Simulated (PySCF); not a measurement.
# C₂H₇AsBP: core binding energies at several levels of theory, part 2 of 3

PySCF 2.14.0. Atoms count from 0. The steps go on from the part before.

## (6) Core-electron binding energies: PBE, X2C

The job: settings as JSON, then the geometry in Å.

```
{"job": {"kind": "xps", "xc": "PBE"}, "charge": 0, "multiplicity": 1}
C     -0.910793     2.372666    -0.303971
C     -1.242991     1.344517     0.263692
B     -1.650448     0.061896     0.949052
P     -1.029634    -1.608117     0.339379
As     2.412758    -0.234948     0.027428
H     -0.622799     3.285951    -0.793652
H     -2.271031     0.092502     1.984509
H     -1.122223    -1.482588    -1.071929
H     -2.156044    -2.439120     0.578652
H      1.502181    -0.117999    -1.188783
H      3.603008     0.332009    -0.745570
H      2.798329    -1.667820    -0.322543
```

With the program's defaults for keys left out, this is: delta-SCF UKS PBE, pcX-2 on the ionised atom, pcseg-1 elsewhere, spin-free X2C.

Standard output:

```text
ground state, core basis on atom 0 (C), 153 functions
  cycle   1  E = -2701.74352148  |g| = 4.11e-01
  cycle   2  E = -2701.65911066  |g| = 6.50e-01
  cycle   3  E = -2701.77712665  |g| = 2.72e-01
  cycle   4  E = -2701.79593057  |g| = 6.25e-02
  cycle   5  E = -2701.79698756  |g| = 2.63e-02
  cycle   6  E = -2701.79725573  |g| = 6.10e-03
  cycle   7  E = -2701.79726589  |g| = 1.93e-03
  cycle   8  E = -2701.79726828  |g| = 4.91e-04
  E(ground) = -2701.80039001 Eh
hole in C 1s of atom 0
  cycle   1  E = -2690.56861154  |g| = 1.52e+00
  cycle   2  E = -2686.52721095  |g| = 2.62e+00
  cycle   3  E = -2690.61780100  |g| = 8.43e-01
  cycle   4  E = -2690.70042119  |g| = 9.16e-01
  cycle   5  E = -2691.11949192  |g| = 2.31e-01
  cycle   6  E = -2690.95343186  |g| = 3.16e-01
  cycle   7  E = -2691.14585370  |g| = 9.16e-02
  cycle   8  E = -2691.15132230  |g| = 4.88e-02
  cycle   9  E = -2691.15285472  |g| = 2.40e-02
  cycle  10  E = -2691.15327340  |g| = 1.22e-02
  cycle  11  E = -2691.15345364  |g| = 2.51e-03
  cycle  12  E = -2691.15345662  |g| = 1.30e-03
  cycle  13  E = -2691.15345942  |g| = 5.19e-04
  cycle  14  E = -2691.15345931  |g| = 1.59e-04
  E(ion) = -2691.15654107 Eh   <S^2> = 0.7939   hole on atom = 1.000   binding energy = 289.634 eV
ground state, core basis on atom 1 (C), 153 functions
  cycle   1  E = -2701.79743712  |g| = 7.61e-02
  cycle   2  E = -2701.79551797  |g| = 8.89e-02
  cycle   3  E = -2701.79535146  |g| = 9.10e-02
  cycle   4  E = -2701.79758883  |g| = 9.96e-03
  cycle   5  E = -2701.79762037  |g| = 6.57e-04
  cycle   6  E = -2701.79762143  |g| = 4.52e-04
  E(ground) = -2701.80070259 Eh
hole in C 1s of atom 1
  cycle   1  E = -2690.58485526  |g| = 1.52e+00
  cycle   2  E = -2685.26515534  |g| = 2.84e+00
  cycle   3  E = -2690.51211785  |g| = 8.69e-01
  cycle   4  E = -2690.46915058  |g| = 1.04e+00
  cycle   5  E = -2691.12814274  |g| = 1.77e-01
  cycle   6  E = -2691.12921267  |g| = 1.62e-01
  cycle   7  E = -2691.14838351  |g| = 8.84e-02
  cycle   8  E = -2691.15372808  |g| = 1.78e-02
  cycle   9  E = -2691.15401898  |g| = 3.68e-03
  cycle  10  E = -2691.15403669  |g| = 1.45e-03
  cycle  11  E = -2691.15404240  |g| = 9.18e-04
  cycle  12  E = -2691.15404398  |g| = 4.36e-04
  E(ion) = -2691.15709011 Eh   <S^2> = 0.7829   hole on atom = 1.000   binding energy = 289.627 eV
ground state, core basis on atom 2 (B), 153 functions
  cycle   1  E = -2701.78743419  |g| = 5.68e-02
  cycle   2  E = -2701.78729123  |g| = 2.57e-02
  cycle   3  E = -2701.78706688  |g| = 3.79e-02
  cycle   4  E = -2701.78742394  |g| = 1.55e-02
  cycle   5  E = -2701.78749516  |g| = 1.60e-03
  cycle   6  E = -2701.78749793  |g| = 2.63e-04
  E(ground) = -2701.79065235 Eh
hole in B 1s of atom 2
  cycle   1  E = -2694.17437055  |g| = 1.18e+00
  cycle   2  E = -2691.60903326  |g| = 2.21e+00
  cycle   3  E = -2694.33180569  |g| = 6.69e-01
  cycle   4  E = -2694.38397980  |g| = 6.00e-01
  cycle   5  E = -2693.80613211  |g| = 6.55e-01
  cycle   6  E = -2694.59578061  |g| = 1.60e-01
  cycle   7  E = -2694.59848038  |g| = 1.51e-01
  cycle   8  E = -2694.61981604  |g| = 5.78e-02
  cycle   9  E = -2694.57144549  |g| = 1.84e-01
  cycle  10  E = -2694.61678546  |g| = 7.36e-02
  cycle  11  E = -2694.61942088  |g| = 5.66e-02
  cycle  12  E = -2694.62350977  |g| = 2.31e-02
  cycle  13  E = -2694.62425854  |g| = 2.83e-03
  cycle  14  E = -2694.62424503  |g| = 4.20e-03
  cycle  15  E = -2694.62425256  |g| = 3.63e-03
  cycle  16  E = -2694.62427368  |g| = 5.56e-04
  cycle  17  E = -2694.62427390  |g| = 1.09e-03
  cycle  18  E = -2694.62427380  |g| = 3.00e-04
  E(ion) = -2694.62736816 Eh   <S^2> = 1.0138   hole on atom = 1.000   binding energy = 194.923 eV
ground state, core basis on atom 3 (P), 164 functions
  cycle   1  E = -2701.88918782  |g| = 3.09e-01
  cycle   2  E = -2701.88925000  |g| = 3.98e-02
  cycle   3  E = -2701.88910315  |g| = 3.51e-02
  cycle   4  E = -2701.88921953  |g| = 2.27e-02
  cycle   5  E = -2701.88937470  |g| = 6.77e-03
  cycle   6  E = -2701.88938889  |g| = 1.20e-03
  cycle   7  E = -2701.88938851  |g| = 1.77e-04
  E(ground) = -2701.89250102 Eh
hole in P 1s of atom 3
  cycle   1  E = -2621.86052621  |g| = 4.79e+00
  cycle   2  E = -2617.89292993  |g| = 3.27e+00
  cycle   3  E = -2604.20894708  |g| = 3.08e+00
  cycle   4  E = -2621.57693102  |g| = 1.36e+00
  cycle   5  E = -2621.29451009  |g| = 1.19e+00
  cycle   6  E = -2622.86587861  |g| = 4.63e-01
  cycle   7  E = -2622.83929410  |g| = 5.31e-01
  cycle   8  E = -2623.00104478  |g| = 1.52e-01
  cycle   9  E = -2623.00985300  |g| = 9.70e-02
  cycle  10  E = -2623.01691657  |g| = 1.57e-02
  cycle  11  E = -2623.01706378  |g| = 4.85e-03
  cycle  12  E = -2623.01707990  |g| = 1.28e-03
  cycle  13  E = -2623.01708082  |g| = 2.44e-04
  E(ion) = -2623.02019269 Eh   <S^2> = 0.7513   hole on atom = 1.000   binding energy = 2146.225 eV
hole in P 2p of atom 3
  cycle   1  E = -2696.50715854  |g| = 1.38e+00
  cycle   2  E = -2693.19028487  |g| = 2.35e+00
  cycle   3  E = -2696.30493478  |g| = 8.95e-01
  cycle   4  E = -2696.73918702  |g| = 5.12e-01
  cycle   5  E = -2696.74953780  |g| = 5.15e-01
  cycle   6  E = -2696.89438872  |g| = 6.38e-02
  cycle   7  E = -2696.89702411  |g| = 2.04e-02
  cycle   8  E = -2696.89724199  |g| = 7.65e-03
  cycle   9  E = -2696.89728203  |g| = 2.09e-03
  cycle  10  E = -2696.89728611  |g| = 5.60e-04
  cycle  11  E = -2696.89728653  |g| = 1.66e-04
  E(ion) = -2696.90041733 Eh   <S^2> = 0.7517   hole on atom = 1.002   binding energy = 135.842 eV
  2p3/2 = 135.607 eV   2p1/2 = 136.498 eV
```

It took 25 s on 1 thread of Arm Neoverse V1, shared host; peak memory 0.57 GiB.

Binding energies by hole, beside the orbital energy of the ground state; the difference holds orbital relaxation and, for a density functional, its self-interaction error:

| hole | stands for | ΔSCF (eV; 2p as the shell's mean) | −ε (eV) | ⟨S²⟩ |
| --- | --- | --- | --- | --- |
| C1s on C0 | C0 | 289.63 | 269.7 | 0.794 |
| C1s on C1 | C1 | 289.63 | 269.2 | 0.783 |
| B1s on B2 | B2 | 194.92 (doubtful) | 177.8 | 1.014 |
| P1s on P3 | P3 | 2146.22 | 2081.5 | 0.751 |
| P2p on P3 | P3 | 135.90 | 123.0 | 0.752 |

Doubtful: the ion did not converge, its hole moved, or its ⟨S²⟩ is well above 0.75.

With the spin-orbit splitting: P3 2p3/2 135.61, 2p1/2 136.50 eV. The table gives each 2p level as the mean over the whole 2p shell (two parts 2p3/2, one part 2p1/2), which differs a little from the single hole in the log.

## (7) X-ray photoelectron lines: HF, X2C

Same as in step 6 but for these lines:

```diff
@@ -1,2 +1,2 @@
-{"job": {"kind": "xps", "xc": "PBE"}, "charge": 0, "multiplicity": 1}
+{"job": {"kind": "xps", "xc": "HF"}, "charge": 0, "multiplicity": 1}
 C     -0.910793     2.372666    -0.303971
```

With the program's defaults for keys left out, this is: delta-SCF UKS HF, pcX-2 on the ionised atom, pcseg-1 elsewhere, spin-free X2C.

Standard output:

```text
ground state, core basis on atom 0 (C), 153 functions
  cycle   1  E = -2699.26096525  |g| = 3.65e-01
  cycle   2  E = -2699.32181285  |g| = 1.09e-01
  cycle   3  E = -2699.32737928  |g| = 4.62e-02
  cycle   4  E = -2699.32819429  |g| = 1.80e-02
  cycle   5  E = -2699.32832097  |g| = 4.94e-03
  cycle   6  E = -2699.32834754  |g| = 2.16e-03
  cycle   7  E = -2699.32835454  |g| = 9.41e-04
  cycle   8  E = -2699.32835619  |g| = 4.50e-04
  E(ground) = -2699.32835619 Eh
hole in C 1s of atom 0
  cycle   1  E = -2688.06545541  |g| = 1.49e+00
  cycle   2  E = -2688.29248673  |g| = 9.88e-01
  cycle   3  E = -2688.62287966  |g| = 2.04e-01
  cycle   4  E = -2688.64175190  |g| = 5.74e-02
  cycle   5  E = -2688.64437274  |g| = 2.84e-02
  cycle   6  E = -2688.64680965  |g| = 2.57e-02
  cycle   7  E = -2688.65015959  |g| = 2.35e-02
  cycle   8  E = -2688.65685788  |g| = 1.53e-02
  cycle   9  E = -2688.65743097  |g| = 3.28e-03
  cycle  10  E = -2688.65746903  |g| = 1.69e-03
  cycle  11  E = -2688.65746692  |g| = 1.93e-03
  cycle  12  E = -2688.65748512  |g| = 1.01e-03
  cycle  13  E = -2688.65749229  |g| = 7.41e-04
  cycle  14  E = -2688.65749868  |g| = 3.79e-04
  E(ion) = -2688.65749868 Eh   <S^2> = 1.2428   hole on atom = 1.000   binding energy = 290.369 eV
ground state, core basis on atom 1 (C), 153 functions
  cycle   1  E = -2699.32900371  |g| = 2.61e-02
  cycle   2  E = -2699.32906193  |g| = 7.84e-03
  cycle   3  E = -2699.32907247  |g| = 5.37e-03
  cycle   4  E = -2699.32907937  |g| = 3.99e-04
  E(ground) = -2699.32907937 Eh
hole in C 1s of atom 1
  cycle   1  E = -2688.09198903  |g| = 1.49e+00
  cycle   2  E = -2688.31689369  |g| = 9.64e-01
  cycle   3  E = -2688.63038670  |g| = 2.26e-01
  cycle   4  E = -2688.65227531  |g| = 5.19e-02
  cycle   5  E = -2688.65454258  |g| = 2.68e-02
  cycle   6  E = -2688.65672214  |g| = 2.50e-02
  cycle   7  E = -2688.66035319  |g| = 2.31e-02
  cycle   8  E = -2688.66779550  |g| = 1.67e-02
  cycle   9  E = -2688.66773194  |g| = 6.80e-03
  cycle  10  E = -2688.66796150  |g| = 3.69e-03
  cycle  11  E = -2688.66797177  |g| = 2.72e-03
  cycle  12  E = -2688.66800472  |g| = 1.87e-03
  cycle  13  E = -2688.66802181  |g| = 5.95e-04
  cycle  14  E = -2688.66802480  |g| = 4.07e-04
  E(ion) = -2688.66802480 Eh   <S^2> = 1.2609   hole on atom = 1.000   binding energy = 290.102 eV
ground state, core basis on atom 2 (B), 153 functions
  cycle   1  E = -2699.31773064  |g| = 2.39e-02
  cycle   2  E = -2699.31781174  |g| = 4.51e-03
  cycle   3  E = -2699.31781783  |g| = 2.41e-03
  cycle   4  E = -2699.31781928  |g| = 6.08e-04
  cycle   5  E = -2699.31781943  |g| = 2.80e-04
  E(ground) = -2699.31781943 Eh
hole in B 1s of atom 2
  cycle   1  E = -2691.67715735  |g| = 1.15e+00
  cycle   2  E = -2691.80786439  |g| = 7.47e-01
  cycle   3  E = -2692.07352757  |g| = 2.11e-01
  cycle   4  E = -2692.09759942  |g| = 5.13e-02
  cycle   5  E = -2692.09963002  |g| = 2.03e-02
  cycle   6  E = -2692.10059664  |g| = 1.29e-02
  cycle   7  E = -2692.10133886  |g| = 9.75e-03
  cycle   8  E = -2692.10194902  |g| = 8.90e-03
  cycle   9  E = -2692.10248978  |g| = 8.65e-03
  cycle  10  E = -2692.10333906  |g| = 8.68e-03
[... 30 cycles left out ...]
  cycle  41  E = -2692.10241486  |g| = 5.62e-03
  cycle  42  E = -2692.10242126  |g| = 5.44e-03
  cycle  43  E = -2692.10269435  |g| = 5.11e-03
  cycle  44  E = -2692.10336182  |g| = 9.44e-03
  cycle  45  E = -2692.10290638  |g| = 7.13e-03
  cycle  46  E = -2692.10288118  |g| = 7.69e-03
  cycle  47  E = -2692.10293536  |g| = 8.04e-03
  cycle  48  E = -2692.10281864  |g| = 6.71e-03
  cycle  49  E = -2692.10277866  |g| = 6.42e-03
  cycle  50  E = -2692.10274605  |g| = 5.77e-03
hole again with damping 0.5
  cycle   1  E = -2691.67715735  |g| = 1.15e+00
  cycle   2  E = -2691.80786439  |g| = 7.47e-01
  cycle   3  E = -2692.09461513  |g| = 8.06e-02
  cycle   4  E = -2692.09764043  |g| = 4.12e-02
  cycle   5  E = -2692.09872192  |g| = 2.88e-02
  cycle   6  E = -2692.09995901  |g| = 1.73e-02
  cycle   7  E = -2692.10073064  |g| = 1.25e-02
  cycle   8  E = -2692.10139470  |g| = 9.74e-03
  cycle   9  E = -2692.10184213  |g| = 8.96e-03
  cycle  10  E = -2692.10244186  |g| = 8.65e-03
[... 60 cycles left out ...]
  cycle  71  E = -2692.10248188  |g| = 5.16e-03
  cycle  72  E = -2692.10262842  |g| = 5.32e-03
  cycle  73  E = -2692.10258266  |g| = 5.40e-03
  cycle  74  E = -2692.10257301  |g| = 5.30e-03
  cycle  75  E = -2692.10257465  |g| = 5.09e-03
  cycle  76  E = -2692.10252807  |g| = 5.15e-03
  cycle  77  E = -2692.10272597  |g| = 5.20e-03
  cycle  78  E = -2692.10278975  |g| = 5.86e-03
  cycle  79  E = -2692.10315554  |g| = 7.54e-03
  cycle  80  E = -2692.10272871  |g| = 7.64e-03
hole again, all orbitals by overlap
  cycle   1  E = -2691.67715735  |g| = 1.15e+00
  cycle   2  E = -2691.80786439  |g| = 7.47e-01
  cycle   3  E = -2692.09461513  |g| = 8.06e-02
  cycle   4  E = -2692.09764043  |g| = 4.12e-02
  cycle   5  E = -2692.09872192  |g| = 2.88e-02
  cycle   6  E = -2692.09995901  |g| = 1.73e-02
  cycle   7  E = -2692.10073064  |g| = 1.25e-02
  cycle   8  E = -2692.10139470  |g| = 9.74e-03
  cycle   9  E = -2692.10184213  |g| = 8.96e-03
  cycle  10  E = -2692.10244186  |g| = 8.65e-03
[... 60 cycles left out ...]
  cycle  71  E = -2692.10248188  |g| = 5.16e-03
  cycle  72  E = -2692.10262842  |g| = 5.32e-03
  cycle  73  E = -2692.10258266  |g| = 5.40e-03
  cycle  74  E = -2692.10257301  |g| = 5.30e-03
  cycle  75  E = -2692.10257465  |g| = 5.09e-03
  cycle  76  E = -2692.10252807  |g| = 5.15e-03
  cycle  77  E = -2692.10272597  |g| = 5.20e-03
  cycle  78  E = -2692.10278975  |g| = 5.86e-03
  cycle  79  E = -2692.10315554  |g| = 7.54e-03
  cycle  80  E = -2692.10272871  |g| = 7.64e-03
  E(ion) = -2692.10272871 Eh   <S^2> = 1.0609   hole on atom = 1.000   binding energy = 196.333 eV
ground state, core basis on atom 3 (P), 164 functions
  cycle   1  E = -2699.42037799  |g| = 8.36e-02
  cycle   2  E = -2699.42053986  |g| = 6.99e-03
  cycle   3  E = -2699.42054850  |g| = 1.92e-03
  cycle   4  E = -2699.42054976  |g| = 8.05e-04
  cycle   5  E = -2699.42055011  |g| = 4.26e-04
  E(ground) = -2699.42055011 Eh
hole in P 1s of atom 3
  cycle   1  E = -2619.26419336  |g| = 4.68e+00
  cycle   2  E = -2620.26045020  |g| = 1.07e+00
  cycle   3  E = -2620.37791825  |g| = 1.02e-01
  cycle   4  E = -2620.38076792  |g| = 2.84e-02
  cycle   5  E = -2620.38114381  |g| = 9.60e-03
  cycle   6  E = -2620.38120959  |g| = 3.48e-03
  cycle   7  E = -2620.38122952  |g| = 1.81e-03
  cycle   8  E = -2620.38123930  |g| = 8.89e-04
  cycle   9  E = -2620.38124205  |g| = 3.83e-04
  E(ion) = -2620.38124205 Eh   <S^2> = 0.7546   hole on atom = 1.000   binding energy = 2150.769 eV
hole in P 2p of atom 3
  cycle   1  E = -2694.04589534  |g| = 1.34e+00
  cycle   2  E = -2694.37673933  |g| = 4.62e-01
  cycle   3  E = -2694.41858443  |g| = 3.54e-02
  cycle   4  E = -2694.41924375  |g| = 2.44e-02
  cycle   5  E = -2694.41959712  |g| = 8.11e-03
  cycle   6  E = -2694.41970905  |g| = 4.74e-03
  cycle   7  E = -2694.41977024  |g| = 2.25e-03
  cycle   8  E = -2694.41978677  |g| = 7.96e-04
  cycle   9  E = -2694.41978850  |g| = 3.06e-04
  E(ion) = -2694.41978850 Eh   <S^2> = 0.7637   hole on atom = 1.002   binding energy = 136.078 eV
  2p3/2 = 135.788 eV   2p1/2 = 136.639 eV
```

Run time: 1.9 min. Hardware: 1 thread of Arm Neoverse V1, shared host; peak memory 0.61 GiB.

Diagnosis: The run did not converge. Numbers from the part that failed are no properties of the molecule.

## (8) X-ray photoelectron lines: SCAN, X2C

Same as in step 7 but for these lines:

```diff
@@ -1,2 +1,2 @@
-{"job": {"kind": "xps", "xc": "HF"}, "charge": 0, "multiplicity": 1}
+{"job": {"kind": "xps", "basis": "pcX-1"}, "charge": 0, "multiplicity": 1}
 C     -0.910793     2.372666    -0.303971
```

With the program's defaults for keys left out, this is: delta-SCF UKS SCAN, pcX-1 on the ionised atom, pcseg-1 elsewhere, spin-free X2C.

Standard output:

```text
ground state, core basis on atom 0 (C), 132 functions
  cycle   1  E = -2702.59671646  |g| = 3.76e-01
  cycle   2  E = -2702.54511668  |g| = 5.53e-01
  cycle   3  E = -2702.62214568  |g| = 2.54e-01
  cycle   4  E = -2702.63989099  |g| = 3.46e-02
  cycle   5  E = -2702.64022282  |g| = 1.41e-02
  cycle   6  E = -2702.64030007  |g| = 3.73e-03
  cycle   7  E = -2702.64030405  |g| = 1.58e-03
  cycle   8  E = -2702.64030571  |g| = 3.57e-04
  E(ground) = -2702.56774654 Eh
hole in C 1s of atom 0
  cycle   1  E = -2691.37576739  |g| = 1.50e+00
  cycle   2  E = -2687.84849449  |g| = 2.40e+00
  cycle   3  E = -2691.49189434  |g| = 7.91e-01
  cycle   4  E = -2691.66280137  |g| = 7.46e-01
  cycle   5  E = -2691.93165883  |g| = 2.30e-01
  cycle   6  E = -2691.95629140  |g| = 8.65e-02
  cycle   7  E = -2691.96213424  |g| = 3.73e-02
  cycle   8  E = -2691.96319469  |g| = 1.84e-02
  cycle   9  E = -2691.96361544  |g| = 7.69e-03
  cycle  10  E = -2691.96377300  |g| = 4.55e-03
  cycle  11  E = -2691.96383445  |g| = 2.22e-03
  cycle  12  E = -2691.96383945  |g| = 1.10e-03
  cycle  13  E = -2691.96384118  |g| = 3.45e-04
  E(ion) = -2691.89095102 Eh   <S^2> = 0.8586   hole on atom = 1.000   binding energy = 290.530 eV
ground state, core basis on atom 1 (C), 132 functions
  cycle   1  E = -2702.63913355  |g| = 6.22e-02
  cycle   2  E = -2702.63183733  |g| = 1.74e-01
  cycle   3  E = -2702.64000604  |g| = 1.34e-02
  cycle   4  E = -2702.64006050  |g| = 4.84e-03
  cycle   5  E = -2702.64006682  |g| = 1.04e-03
  cycle   6  E = -2702.64006554  |g| = 3.82e-04
  E(ground) = -2702.56772591 Eh
hole in C 1s of atom 1
  cycle   1  E = -2691.39348008  |g| = 1.50e+00
  cycle   2  E = -2687.46073061  |g| = 2.48e+00
  cycle   3  E = -2691.34657078  |g| = 8.59e-01
  cycle   4  E = -2691.69078725  |g| = 7.26e-01
  cycle   5  E = -2691.92899011  |g| = 2.67e-01
  cycle   6  E = -2691.95954605  |g| = 8.46e-02
  cycle   7  E = -2691.96331751  |g| = 4.51e-02
  cycle   8  E = -2691.96540918  |g| = 1.43e-02
  cycle   9  E = -2691.96576017  |g| = 8.38e-03
  cycle  10  E = -2691.96601178  |g| = 5.71e-03
  cycle  11  E = -2691.96617246  |g| = 2.54e-03
  cycle  12  E = -2691.96618273  |g| = 1.30e-03
  cycle  13  E = -2691.96618423  |g| = 6.37e-04
  cycle  14  E = -2691.96618735  |g| = 2.08e-04
  E(ion) = -2691.89288383 Eh   <S^2> = 0.8682   hole on atom = 1.000   binding energy = 290.477 eV
ground state, core basis on atom 2 (B), 132 functions
  cycle   1  E = -2702.63565769  |g| = 4.10e-02
  cycle   2  E = -2702.63307268  |g| = 1.02e-01
  cycle   3  E = -2702.63596620  |g| = 1.44e-02
  cycle   4  E = -2702.63601879  |g| = 6.22e-03
  cycle   5  E = -2702.63603264  |g| = 1.08e-03
  cycle   6  E = -2702.63603458  |g| = 3.08e-04
  E(ground) = -2702.56427774 Eh
hole in B 1s of atom 2
  cycle   1  E = -2695.00320467  |g| = 1.17e+00
  cycle   2  E = -2692.84435328  |g| = 1.99e+00
  cycle   3  E = -2695.17361192  |g| = 6.20e-01
  cycle   4  E = -2695.29221337  |g| = 4.68e-01
  cycle   5  E = -2694.65329651  |g| = 6.24e-01
  cycle   6  E = -2695.42015842  |g| = 1.30e-01
  cycle   7  E = -2695.42181484  |g| = 1.25e-01
  cycle   8  E = -2695.43580402  |g| = 5.11e-02
  cycle   9  E = -2695.42069925  |g| = 1.26e-01
  cycle  10  E = -2695.43790825  |g| = 5.36e-02
  cycle  11  E = -2695.42902454  |g| = 9.38e-02
  cycle  12  E = -2695.44123564  |g| = 9.86e-03
  cycle  13  E = -2695.44138905  |g| = 5.02e-03
  cycle  14  E = -2695.44133776  |g| = 1.00e-02
  cycle  15  E = -2695.44145250  |g| = 5.39e-03
  cycle  16  E = -2695.44150058  |g| = 2.74e-03
  cycle  17  E = -2695.44151565  |g| = 1.01e-03
  cycle  18  E = -2695.44151695  |g| = 1.68e-03
  cycle  19  E = -2695.44152058  |g| = 6.34e-04
  cycle  20  E = -2695.44152062  |g| = 1.87e-04
  E(ion) = -2695.37162826 Eh   <S^2> = 1.1270   hole on atom = 1.000   binding energy = 195.722 eV
ground state, core basis on atom 3 (P), 144 functions
  cycle   1  E = -2702.75407899  |g| = 2.13e-01
  cycle   2  E = -2702.75382511  |g| = 3.98e-02
  cycle   3  E = -2702.75298252  |g| = 6.31e-02
  cycle   4  E = -2702.75442018  |g| = 5.89e-03
  cycle   5  E = -2702.75441817  |g| = 6.48e-03
  cycle   6  E = -2702.75443105  |g| = 1.74e-03
  cycle   7  E = -2702.75443144  |g| = 1.39e-04
  E(ground) = -2702.65037850 Eh
hole in P 1s of atom 3
  cycle   1  E = -2622.59203428  |g| = 4.72e+00
  cycle   2  E = -2621.02951517  |g| = 2.47e+00
  cycle   3  E = -2612.92917008  |g| = 2.38e+00
  cycle   4  E = -2623.56375162  |g| = 4.78e-01
  cycle   5  E = -2623.02241306  |g| = 8.55e-01
  cycle   6  E = -2623.69521433  |g| = 2.60e-01
  cycle   7  E = -2623.73734201  |g| = 9.00e-02
  cycle   8  E = -2623.74289948  |g| = 2.08e-02
  cycle   9  E = -2623.74310003  |g| = 1.34e-02
  cycle  10  E = -2623.74319459  |g| = 3.49e-03
  cycle  11  E = -2623.74320328  |g| = 1.15e-03
  cycle  12  E = -2623.74320341  |g| = 3.64e-04
  E(ion) = -2623.64095361 Eh   <S^2> = 0.7519   hole on atom = 1.000   binding energy = 2149.956 eV
hole in P 2p of atom 3
  cycle   1  E = -2697.32524314  |g| = 1.38e+00
  cycle   2  E = -2695.63896411  |g| = 1.64e+00
  cycle   3  E = -2697.29316047  |g| = 7.53e-01
  cycle   4  E = -2697.62604516  |g| = 3.94e-01
  cycle   5  E = -2697.68048527  |g| = 2.52e-01
  cycle   6  E = -2697.71679892  |g| = 4.07e-02
  cycle   7  E = -2697.71787706  |g| = 1.15e-02
  cycle   8  E = -2697.71797059  |g| = 3.14e-03
  cycle   9  E = -2697.71797584  |g| = 1.41e-03
  cycle  10  E = -2697.71797960  |g| = 4.76e-04
  E(ion) = -2697.62555612 Eh   <S^2> = 0.7534   hole on atom = 1.002   binding energy = 136.732 eV
  2p3/2 = 136.501 eV   2p1/2 = 137.388 eV
```

Run time: 33 s. Hardware: 1 thread of Arm Neoverse V1, shared host; peak memory 0.52 GiB.

The holes in one table. −ε is the ground-state orbital energy:

| hole | stands for | ΔSCF (eV; 2p as the shell's mean) | −ε (eV) | ⟨S²⟩ |
| --- | --- | --- | --- | --- |
| C1s on C0 | C0 | 290.53 (doubtful) | 274.1 | 0.859 |
| C1s on C1 | C1 | 290.48 (doubtful) | 273.7 | 0.868 |
| B1s on B2 | B2 | 195.72 (doubtful) | 180.7 | 1.127 |
| P1s on P3 | P3 | 2149.96 | 2092.8 | 0.752 |
| P2p on P3 | P3 | 136.80 | 125.9 | 0.753 |

Doubtful: the ion did not converge, its hole moved, or its ⟨S²⟩ is well above 0.75.

With the spin-orbit splitting: P3 2p3/2 136.50, 2p1/2 137.39 eV. The table gives each 2p level as the mean over the whole 2p shell (two parts 2p3/2, one part 2p1/2), which differs a little from the single hole in the log.

(Continued in part 3 of 3.)
